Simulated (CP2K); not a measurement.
# AlBrF2 (SMILES [F][Al]([F])[Br]) at AM1

What is the energy change on altering one bond length of AlBrF2 at AM1? 

Program for the calculation: CP2K 2026.2.

3 further runs of the same task are left out: 1 that didn't finish, 2 set aside as unsound or not needed.

### 1 Starting point

The species is AlBrF2 (4 atoms), meant as a singlet with charge 0. As SMILES, `[F][Al]([F])[Br]`. The shape is that of a PBE0-D4/def2-TZVP optimisation.

Bond lengths: F1–Al2 1.631 Å, Al2–F3 1.631 Å, Al2–Br4 2.216 Å. Angles: F1–Al2–F3 118.9°, F1–Al2–Br4 120.6°, F3–Al2–Br4 120.6°.

### 2 A single-point energy at AM1

mol.inp reads:

```
&FORCE_EVAL
    METHOD QUICKSTEP
    &DFT
        &QS
            METHOD AM1
            EPS_DEFAULT 1.0E-10
            &SE
                &COULOMB
                    CUTOFF [angstrom] 50
                    RC_RANGE [angstrom] 0
                &END
                &EXCHANGE
                    CUTOFF [angstrom] 50
                    RC_RANGE [angstrom] 0
                &END
            &END
        &END
        &POISSON
            PERIODIC NONE
            POISSON_SOLVER ANALYTIC
        &END
        &SCF
            SCF_GUESS ATOMIC
            EPS_SCF 1.0E-06
            MAX_SCF 150
            &DIAGONALIZATION
                ALGORITHM STANDARD
            &END
            &MIXING
                METHOD DIRECT_P_MIXING
                ALPHA 0.4
            &END
        &END
        &PRINT
            &MOMENTS
                PERIODIC F
                REFERENCE COM
                MAX_MOMENT 1
            &END
            &MO ON
                ENERGIES T
                OCCUPATION_NUMBERS T
                NDIGITS 6
                &EACH
                    QS_SCF 0
                &END
                ADD_LAST NUMERIC
            &END
            &HIRSHFELD OFF
            &END
        &END
    &END
    &SUBSYS
        &CELL
            ABC 18.5 18.8 18.2
            PERIODIC NONE
        &END
        &COORD
            F      1.105700     0.605500     1.150400
            Al     0.107900    -0.091400     0.063900
            F      0.228300    -1.696800    -0.200400
            Br    -1.386300     1.122300    -1.034100
        &END
        &TOPOLOGY
            &CENTER_COORDINATES
            &END
        &END
    &END
&END

&GLOBAL
    PROJECT mol
    RUN_TYPE ENERGY
    PRINT_LEVEL MEDIUM
&END
```

On the command line:

```console
$ OMP_NUM_THREADS=1 cp2k.psmp -i mol.inp > mol.out 2>&1
```

Log:

```text
CP2K| version string:                                       CP2K version 2026.2
[...]
 GLOBAL| Method name                                                        CP2K
[...]
 GLOBAL| Run type                                                         ENERGY
[...]
                             - Atoms:                                          4
[...]
                             - Spherical basis functions:                     16
[...]
 Number of electrons:                                                         24
[...]
     1 P_Mix/Diag. 0.40E+00    0.0     0.53576789       -47.8774874872 -4.79E+01
[...]
    15 DIIS/Diag.  0.20E-06    0.0     0.00000070       -50.6766677678 -1.34E-10
  *** SCF run converged in    15 steps ***
  Core-core repulsion energy [eV]:                           1066.52884269814604
  Core Hamiltonian energy [eV]:                             -2344.14611131936044
  Two-electron integral energy [eV]:                         -202.72998116041472
  Electronic energy [eV]:                                   -2445.51110189956808
  Total energy [eV]:                                        -1378.98225920142181
  Atomic reference energy [eV]:                              1369.56105415673574
  Heat of formation [kcal/mol]:                              -217.25816678043424
[...]
 SE_DIPOLE| Moment [Debye]         -0.31020044       0.25162123      -0.22697564
 SE_DIPOLE| Derivative [a.u.]       0.00000000       0.00000000       0.00000000
 ENERGY| Total FORCE_EVAL ( QS ) energy [hartree]            -50.676667767823595
[...]
```

Run time: 0.26 s. Hardware: 1 thread of Arm Neoverse V1, shared host.

### 3 The distorted shape at the same level

calc.inp reads:

```
&GLOBAL
  PROJECT_NAME calc
  RUN_TYPE ENERGY
  PRINT_LEVEL MEDIUM
&END GLOBAL

&FORCE_EVAL
  METHOD Quickstep
  &DFT
    # Quickstep
    &QS
      METHOD AM1
      EPS_DEFAULT 1.0E-10
      &SE
        &COULOMB
          CUTOFF [angstrom] 50
          RC_RANGE [angstrom] 0
        &END COULOMB
        &EXCHANGE
          CUTOFF [angstrom] 50
          RC_RANGE [angstrom] 0
        &END EXCHANGE
      &END SE
    &END QS
    # no periodic images
    &POISSON
      PERIODIC NONE
      POISSON_SOLVER ANALYTIC
    &END POISSON
    # self-consistent field
    &SCF
      SCF_GUESS ATOMIC
      EPS_SCF 1.0E-06
      MAX_SCF 150
      &DIAGONALIZATION
        ALGORITHM STANDARD
      &END DIAGONALIZATION
      &MIXING
        METHOD DIRECT_P_MIXING
        ALPHA 0.4
      &END MIXING
    &END SCF
    # extra output
    &PRINT
      &MOMENTS
        PERIODIC F
        REFERENCE COM
        MAX_MOMENT 1
      &END MOMENTS
      &MO ON
        ENERGIES T
        OCCUPATION_NUMBERS T
        NDIGITS 6
        &EACH
          QS_SCF 0
        &END EACH
        ADD_LAST NUMERIC
      &END MO
      &HIRSHFELD OFF
      &END HIRSHFELD
    &END PRINT
  &END DFT
  &SUBSYS
    # box in angstrom
    &CELL
      ABC 18.5 18.7 18.2
      PERIODIC NONE
    &END CELL
    &COORD
      F      1.117741     0.444947     1.123968
      Al     0.119941    -0.251953     0.037468
      F      0.228300    -1.696800    -0.200400
      Br    -1.374259     0.961747    -1.060532
    &END COORD
    &TOPOLOGY
      &CENTER_COORDINATES
      &END CENTER_COORDINATES
    &END TOPOLOGY
  &END SUBSYS
&END FORCE_EVAL
```

On the command line:

```console
$ OMP_NUM_THREADS=1 cp2k.psmp -i calc.inp -o calc.out
```

Log:

```text
CP2K| version string:                                       CP2K version 2026.2
[...]
 GLOBAL| Method name                                                        CP2K
[...]
 GLOBAL| Run type                                                         ENERGY
[...]
                             - Atoms:                                          4
[...]
                             - Spherical basis functions:                     16
[...]
 Number of electrons:                                                         24
[...]
     1 P_Mix/Diag. 0.40E+00    0.0     0.51765605       -47.7601666281 -4.78E+01
[...]
    15 DIIS/Diag.  0.14E-06    0.0     0.00000029       -50.6666180601 -1.09E-11
  *** SCF run converged in    15 steps ***
  Core-core repulsion energy [eV]:                           1097.99604440822827
  Core Hamiltonian energy [eV]:                             -2347.99388627444159
  Two-electron integral energy [eV]:                         -257.42190176303211
  Electronic energy [eV]:                                   -2476.70483715595765
  Total energy [eV]:                                        -1378.70879274772938
  Atomic reference energy [eV]:                              1369.56105415673574
  Heat of formation [kcal/mol]:                              -210.95188004499516
[...]
 SE_DIPOLE| Moment [Debye]         -0.42780649       1.01567831      -0.15692240
 SE_DIPOLE| Derivative [a.u.]       0.00000000       0.00000000       0.00000000
 ENERGY| Total FORCE_EVAL ( QS ) energy [hartree]            -50.666618060130155
[...]
```

Run time: 0.26 s. Hardware: 1 thread of Arm Neoverse V1, shared host.

### 4 Results

At AM1:

| quantity | value |
| --- | --- |
| first shape: total energy | -50.67667 Eh |
| first shape: dipole moment | 0.46 D |
| first shape: HOMO energy | -11.56 eV |
| first shape: heat of formation | -217.3 kcal/mol |
| distorted shape: total energy | -50.66662 Eh |
| distorted shape: dipole moment | 1.11 D |
| distorted shape: HOMO energy | -11.40 eV |
| distorted shape: heat of formation | -211.0 kcal/mol |
| energy change with the Al2–F3 bond shortened from 1.631 to 1.468 Å | 0.273 eV |

With the Al2–F3 bond shortened from 1.631 to 1.468 Å the energy rises by 0.27 eV (6.3 kcal/mol). The first shape isn't relaxed at this level, so the change isn't measured from a minimum.
